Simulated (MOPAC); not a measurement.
# PM6 run of Si2H4OF2 (SMILES F[SiH2]O[SiH2]F)

What is the vertical ionisation energy of Si2H4OF2 at PM6? 

The calculation is run with MOPAC 23.2.5.

9 further runs of the same task are left out: 1 that didn't finish, 8 set aside as unsound or not needed.

## 1. The molecule

Si2H4OF2: 9 atoms, total charge 0, spin state singlet. As SMILES, `F[SiH2]O[SiH2]F`. Geometry: optimised at PM6. This is one conformer, not always the lowest.

Bond lengths: F1–Si2 1.576 Å, Si2–O3 1.643 Å, O3–Si4 1.643 Å, Si4–F5 1.576 Å, Si2–H6 1.442 Å, Si2–H7 1.442 Å, Si4–H8 1.442 Å, Si4–H9 1.442 Å. Some angles: F1–Si2–O3 109.6°, Si2–O3–Si4 175.5°, O3–Si4–F5 109.6°, F1–Si2–H6 107.0°, F1–Si2–H7 106.9°, O3–Si2–H6 109.0°, O3–Si2–H7 108.4°, O3–Si4–H8 108.4°, O3–Si4–H9 109.0°, F5–Si4–H8 106.9°.

## 2. Vibrational wavenumbers at PM6

f2h4osi2.mop reads:

```
PM6 THERMO(298,398,100) FORCE THREADS=1 AUX(PRECISION=6)
job F2H4OSi2

F      2.230896 1     0.548545 1     1.163828 1
Si     1.548177 1     0.513391 1    -0.256503 1
O      0.027463 1    -0.093963 1    -0.121502 1
Si    -1.508276 1    -0.626628 1     0.118191 1
F     -2.448986 1     0.597488 1     0.436640 1
H      1.470687 1     1.875859 1    -0.721804 1
H      2.325646 1    -0.385534 1    -1.073131 1
H     -1.983324 1    -1.211410 1    -1.111333 1
H     -1.531758 1    -1.489003 1     1.273434 1
```

The run is started by

```console
$ mopac f2h4osi2.mop
```

f2h4osi2.out:

```text
MOPAC v23.2.5
PM6 CALCULATION RESULTS
[...]
           Empirical Formula: H4 O F2 Si2  =     9 atoms
      MOLECULAR POINT GROUP   :   C2
[...]
 DIPOLE           X         Y         Z       TOTAL
 POINT-CHG.     2.129    -0.630    -2.171     3.106
 HYBRID        -0.985     0.291     1.005     1.436
 SUM            1.145    -0.339    -1.167     1.669
          GRADIENT NORM =   0.04604
[...]
          ZERO POINT ENERGY      26.191 KCAL/MOL
[...]
 FREQUENCY            25.19         Si2 -- Si4         +17.5% (900.8%)      0.0%
[...]
 FREQUENCY            95.70         Si2 -- Si4         +17.0% (231.5%)      1.4%
[...]
 FREQUENCY          2165.56         Si4 -- H 9         +26.6% ( 52.3%)     98.6%
[...]
 FREQUENCY          2165.59         Si2 -- H 6         +25.9% ( 51.6%)     98.5%
[...]
 FREQUENCY          2173.38         Si4 -- H 8         +26.8% ( 51.5%)     96.9%
[...]
 FREQUENCY          2174.40         Si2 -- H 7         +26.0% ( 50.7%)     96.6%
[...]
   TEMP. (K)   PARTITION FUNCTION   H.O.F.    ENTHALPY  HEAT CAPACITY ENTROPY
                                   KCAL/MOL   CAL/MOLE    CAL/K/MOL  CAL/K/MOL
 298.00  VIB.     0.1903D+03                  2923.3129    18.7803    20.2396
         ROT.     0.1155D+06                   888.2803     2.9808    26.1458
         INT.     0.2198D+08                  3811.5932    21.7611    46.3855
         TRA.     0.1180D+28                  1480.4672     4.9680    40.1115
         TOT.                     -296.998    5292.0604    26.7291    86.4970
 298.00  VIB.     0.1903D+03                  2923.3129    18.7803    20.2396
         ROT.     0.1155D+06                   888.2803     2.9808    26.1458
[...]
           FORCE CONSTANT IN CARTESIAN COORDINATES (Millidynes/A)
    ATOM   CHEMICAL       X               Y               Z
   NUMBER   SYMBOL  FORCE CONSTANT  FORCE CONSTANT  FORCE CONSTANT
      1       F        3.334225        0.242889        0.293589
      2      Si        5.668184        6.055860        4.834946
      3       O        1.169854        5.160163        0.658484
      4      Si        4.962539        6.312557        5.283894
      5       F        0.299721        0.502170        3.068811
      6       H        0.547891        0.809704        1.974074
      7       H        0.546310        0.788447        2.003912
      8       H        2.308530        0.332586        0.697553
      9       H        1.446003        1.094723        0.790943
[...]
 * JOB ENDED NORMALLY *
[...]
```

It took 0.12 s on 1 thread of Intel Xeon 6975P-C (Granite Rapids), shared host.

## 3. The doublet cation: the energy at PM6

run.mop reads:

```
PM6 UHF 1SCF DOUBLET DISP CHARGE=1 AUX(PRECISION=6) T=10M THREADS=1
PM6 energy

F      2.230896 +1     0.548545 +1     1.163828 +1
Si     1.548177 +1     0.513391 +1    -0.256503 +1
O      0.027463 +1    -0.093963 +1    -0.121502 +1
Si    -1.508276 +1    -0.626628 +1     0.118191 +1
F     -2.448986 +1     0.597488 +1     0.436640 +1
H      1.470687 +1     1.875859 +1    -0.721804 +1
H      2.325646 +1    -0.385534 +1    -1.073131 +1
H     -1.983324 +1    -1.211410 +1    -1.111333 +1
H     -1.531758 +1    -1.489003 +1     1.273434 +1
```

The run is started by

```console
$ mopac run.mop
```

run.out:

```text
MOPAC v23.2.5
PM6 CALCULATION RESULTS
[...]
           Empirical Formula: H4 O F2 Si2  =     9 atoms
      MOLECULAR POINT GROUP   :   C2
[...]
     SCF FIELD WAS ACHIEVED
[...]
                              SUM =        -45.10947 KCAL/MOL = FINAL HEAT OF FORMATION
          TOTAL ENERGY            =      -1429.90180 EV
          ELECTRONIC ENERGY       =      -3390.23132 EV
          CORE-CORE REPULSION     =       1960.32952 EV
          COSMO AREA              =        139.35 SQUARE ANGSTROMS
          COSMO VOLUME            =        132.05 CUBIC ANGSTROMS
          IONIZATION POTENTIAL    =         14.588151 EV
          ALPHA SOMO LUMO (EV)    =        -14.588 -5.572
          BETA  SOMO LUMO (EV)    =        -14.590-10.573
          NO. OF ALPHA ELECTRONS  =         16
          NO. OF BETA  ELECTRONS  =         15
          MOLECULAR WEIGHT        =        114.1988         POINT GROUP:  C2
[...]
                             CARTESIAN COORDINATES
   1    F        2.230896000     0.548545000     1.163828000
   2   Si        1.548177000     0.513391000    -0.256503000
   3    O        0.027463000    -0.093963000    -0.121502000
   4   Si       -1.508276000    -0.626628000     0.118191000
   5    F       -2.448986000     0.597488000     0.436640000
   6    H        1.470687000     1.875859000    -0.721804000
   7    H        2.325646000    -0.385534000    -1.073131000
   8    H       -1.983324000    -1.211410000    -1.111333000
   9    H       -1.531758000    -1.489003000     1.273434000
           Empirical Formula: H4 O F2 Si2  =     9 atoms
      MOLECULAR POINT GROUP   :   C2
[...]
              NET ATOMIC CHARGES AND DIPOLE CONTRIBUTIONS
  ATOM NO.   TYPE          CHARGE      No. of ELECS.   s-Pop       p-Pop       d-Pop
    1          F          -0.275663        7.2757     1.93030     5.34536
    2         Si           1.056181        2.9438     1.02644     0.95046     0.96692
    3          O          -0.473228        6.4732     1.61175     4.86148
    4         Si           0.651121        3.3489     1.07859     1.20906     1.06122
    5          F          -0.306767        7.3068     1.92863     5.37814
    6          H           0.175286        0.8247     0.82471
    7          H           0.171484        0.8285     0.82852
    8          H          -0.001289        1.0013     1.00129
    9          H           0.002876        0.9971     0.99712
 DIPOLE           X         Y         Z       TOTAL
 POINT-CHG.     6.971    -0.167    -5.271     8.741
 HYBRID         0.418     1.175     0.402     1.310
 SUM            7.389     1.008    -4.869     8.906
[...]
                    (S**2)  =    0.771825
[...]
 * JOB ENDED NORMALLY *
[...]
```

Wall time 0.04 s (1 thread of Intel Xeon 6975P-C (Granite Rapids), shared host).

## 4. Outcome

At PM6:

| quantity | value |
| --- | --- |
| run 2, PM6: heat of formation | -297.0 kcal/mol |
| run 2, PM6: lowest harmonic wavenumber | 25 cm⁻¹ |
| run 2, PM6: highest harmonic wavenumber | 2174 cm⁻¹ |
| run 2, PM6: zero-point energy | 109.6 kJ/mol |
| doublet cation: total energy | -52.54792 Eh |
| doublet cation: HOMO energy (over α and β) | -14.59 eV |
| doublet cation: heat of formation | -45.1 kcal/mol |
| doublet cation: ⟨S²⟩ | 0.772 |
| vertical ionisation energy (to the doublet cation) | 10.923 eV |

**Reading.** Removing an electron at fixed nuclei costs 10.92 eV (1054 kJ/mol). All 21 modes (run 2, PM6) are real, though the softest (25 cm⁻¹) is within numerical noise.
